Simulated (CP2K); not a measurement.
# CH4B2ClF (SMILES CB(F)BCl): PM6

What is the energy difference between two shapes of CH4B2ClF at PM6? 

The results are computed with CP2K 2026.2.

5 further runs of the same task are left out: 1 that didn't finish, 4 set aside as unsound or not needed.

## (1) The system as given

The species is CH4B2ClF (9 atoms), meant as a singlet with charge 0. As SMILES, `CB(F)BCl`. The coordinates come from a GFN2-xTB relaxation. This is one conformer, not always the lowest.

Bond lengths: C1–B2 1.582 Å, B2–F3 1.329 Å, B2–B4 1.711 Å, B4–Cl5 1.693 Å, C1–H6 1.089 Å, C1–H7 1.089 Å, C1–H8 1.087 Å, B4–H9 1.180 Å. Some angles: C1–B2–F3 116.0°, C1–B2–B4 123.4°, F3–B2–B4 120.6°, B2–B4–Cl5 122.4°, B2–C1–H6 110.7°, B2–C1–H7 110.7°, B2–C1–H8 113.3°, B2–B4–H9 122.6°, Cl5–B4–H9 114.9°, H6–C1–H7 105.5°.

## (2) The energy at PM6

qs.inp

```
&global
   project_name qs
   run_type ENERGY
   print_level MEDIUM
&end

&force_eval
   method QS
   &dft
      &qs
         method PM6
         eps_default 1.0E-10
         &se
            &coulomb
               cutoff [angstrom] 50
               rc_range [angstrom] 0
            &end
            &exchange
               cutoff [angstrom] 50
               rc_range [angstrom] 0
            &end
         &end
      &end
      ! cluster boundary conditions
      &poisson
         periodic NONE
         poisson_solver ANALYTIC
      &end
      ! self-consistent field
      &scf
         scf_guess ATOMIC
         eps_scf 1.0E-06
         max_scf 150
         &diagonalization
            algorithm STANDARD
         &end
         &mixing
            method DIRECT_P_MIXING
            alpha 0.4
         &end
      &end
      &print
         &moments
            periodic F
            reference COM
            max_moment 1
         &end
         &mo ON
            energies T
            occupation_numbers T
            ndigits 6
            &each
               qs_scf 0
            &end
            add_last NUMERIC
         &end
         &hirshfeld OFF
         &end
      &end
   &end
   &subsys
      &cell
         abc 13 9.7 11.2
         periodic NONE
      &end
      &coord
         C      7.963840     4.999950     6.299295
         B      6.860910     5.357510     5.222305
         F      7.311000     5.716770     4.024715
         B      5.180320     5.298140     5.538285
         Cl     4.020960     5.658930     4.357925
         H      7.868250     5.639710     7.175285
         H      7.830400     3.983230     6.664985
         H      8.979040     5.093380     5.922465
         H      4.741570     5.001880     6.592655
      &end
   &end
&end
```

Run with:

```console
OMP_NUM_THREADS=1 cp2k.psmp -i qs.inp > qs.out 2>&1
```

The program printed:

```text
CP2K| version string:                                       CP2K version 2026.2
[...]
 GLOBAL| Method name                                                        CP2K
[...]
 GLOBAL| Run type                                                         ENERGY
[...]
                             - Atoms:                                          9
[...]
                             - Spherical basis functions:                     29
[...]
 Number of electrons:                                                         28
[...]
     1 P_Mix/Diag. 0.40E+00    0.0     0.77655367       -32.0359183154 -3.20E+01
[...]
    18 DIIS/Diag.  0.18E-06    0.0     0.00000056       -37.2932465628 -1.62E-11
  *** SCF run converged in    18 steps ***
  Core-core repulsion energy [eV]:                           1642.57723604175658
  Core Hamiltonian energy [eV]:                             -1640.78587449359111
  Two-electron integral energy [eV]:                        -2033.18441805332418
  Electronic energy [eV]:                                   -2657.37808352025331
  Total energy [eV]:                                        -1014.80084747849651
  Atomic reference energy [eV]:                              1010.62294681122205
  Heat of formation [kcal/mol]:                               -96.34468580797743
[...]
 SE_DIPOLE| Moment [Debye]         -0.20774521       0.57196618      -1.87614682
 SE_DIPOLE| Derivative [a.u.]       0.00000000       0.00000000       0.00000000
 ENERGY| Total FORCE_EVAL ( QS ) energy [hartree]            -37.293246562834803
[...]
```

It took 0.28 s on 1 thread of Arm Neoverse V1, shared host.

## (3) The distorted shape at the same level

mol.inp

```
&GLOBAL
  PROJECT mol
  RUN_TYPE ENERGY
  PRINT_LEVEL MEDIUM
&END GLOBAL

&FORCE_EVAL
  METHOD Quickstep
  &DFT
    &QS
      METHOD PM6
      EPS_DEFAULT 1.0E-10
      &SE
        &COULOMB
          CUTOFF [angstrom] 50
          RC_RANGE [angstrom] 0
        &END COULOMB
        &EXCHANGE
          CUTOFF [angstrom] 50
          RC_RANGE [angstrom] 0
        &END EXCHANGE
      &END SE
    &END QS
    &POISSON
      PERIODIC NONE
      POISSON_SOLVER ANALYTIC
    &END POISSON
    ! self-consistent field
    &SCF
      SCF_GUESS ATOMIC
      EPS_SCF 1.0E-06
      MAX_SCF 150
      &DIAGONALIZATION
        ALGORITHM STANDARD
      &END DIAGONALIZATION
      &MIXING
        METHOD DIRECT_P_MIXING
        ALPHA 0.4
      &END MIXING
    &END SCF
    &PRINT
      &MOMENTS
        PERIODIC F
        REFERENCE COM
        MAX_MOMENT 1
      &END MOMENTS
      &MO ON
        ENERGIES T
        OCCUPATION_NUMBERS T
        NDIGITS 6
        &EACH
          QS_SCF 0
        &END EACH
        ADD_LAST NUMERIC
      &END MO
      &HIRSHFELD OFF
      &END HIRSHFELD
    &END PRINT
  &END DFT
  ! atoms, cell and kinds
  &SUBSYS
    &CELL
      ABC 13 9.7 11
      PERIODIC NONE
    &END CELL
    &COORD
      C      7.978770     4.826654     6.312010
      B      6.863138     5.260976     5.016231
      F      7.366652     5.676918     3.989840
      B      4.951128     5.267888     5.395562
      Cl     3.978410     5.602558     4.265022
      H      7.823414     5.674943     7.010160
      H      7.753770     4.023082     6.456021
      H      9.021590     4.886665     5.871505
      H      4.773396     4.794226     6.469684
    &END COORD
  &END SUBSYS
&END FORCE_EVAL
```

Run with:

```console
OMP_NUM_THREADS=1 cp2k.psmp -i mol.inp > mol.out 2>&1
```

The program printed:

```text
CP2K| version string:                                       CP2K version 2026.2
[...]
 GLOBAL| Method name                                                        CP2K
[...]
 GLOBAL| Run type                                                         ENERGY
[...]
                             - Atoms:                                          9
[...]
                             - Spherical basis functions:                     29
[...]
 Number of electrons:                                                         28
[...]
     1 P_Mix/Diag. 0.40E+00    0.0     0.79281370       -31.8156957287 -3.18E+01
[...]
    18 DIIS/Diag.  0.23E-06    0.0     0.00000097       -37.1918133942 -1.22E-10
  *** SCF run converged in    18 steps ***
  Core-core repulsion energy [eV]:                           1638.39421874216191
  Core Hamiltonian energy [eV]:                             -1634.26512809981591
  Two-electron integral energy [eV]:                        -2032.33960246703373
  Electronic energy [eV]:                                   -2650.43492933333300
  Total energy [eV]:                                        -1012.04071059117086
  Atomic reference energy [eV]:                              1010.62294681122205
  Heat of formation [kcal/mol]:                               -32.69441205221731
[...]
 SE_DIPOLE| Moment [Debye]          1.54466041      -0.27259894       0.29187998
 SE_DIPOLE| Derivative [a.u.]       0.00000000       0.00000000       0.00000000
 ENERGY| Total FORCE_EVAL ( QS ) energy [hartree]            -37.191813394206719
[...]
```

Run time: 0.28 s. Hardware: 1 thread of Arm Neoverse V1, shared host.

## (4) Results

At PM6:

| quantity | value |
| --- | --- |
| first shape: total energy | -37.29325 Eh |
| first shape: dipole moment | 1.97 D |
| first shape: HOMO energy | -9.59 eV |
| first shape: heat of formation | -96.3 kcal/mol |
| distorted shape: total energy | -37.19181 Eh |
| distorted shape: dipole moment | 1.60 D |
| distorted shape: HOMO energy | -8.49 eV |
| distorted shape: heat of formation | -32.7 kcal/mol |
| energy change with the atoms displaced | 2.760 eV |

With the atoms displaced the energy rises by 2.76 eV (64 kcal/mol). The first shape isn't relaxed at this level, so the change isn't measured from a minimum.
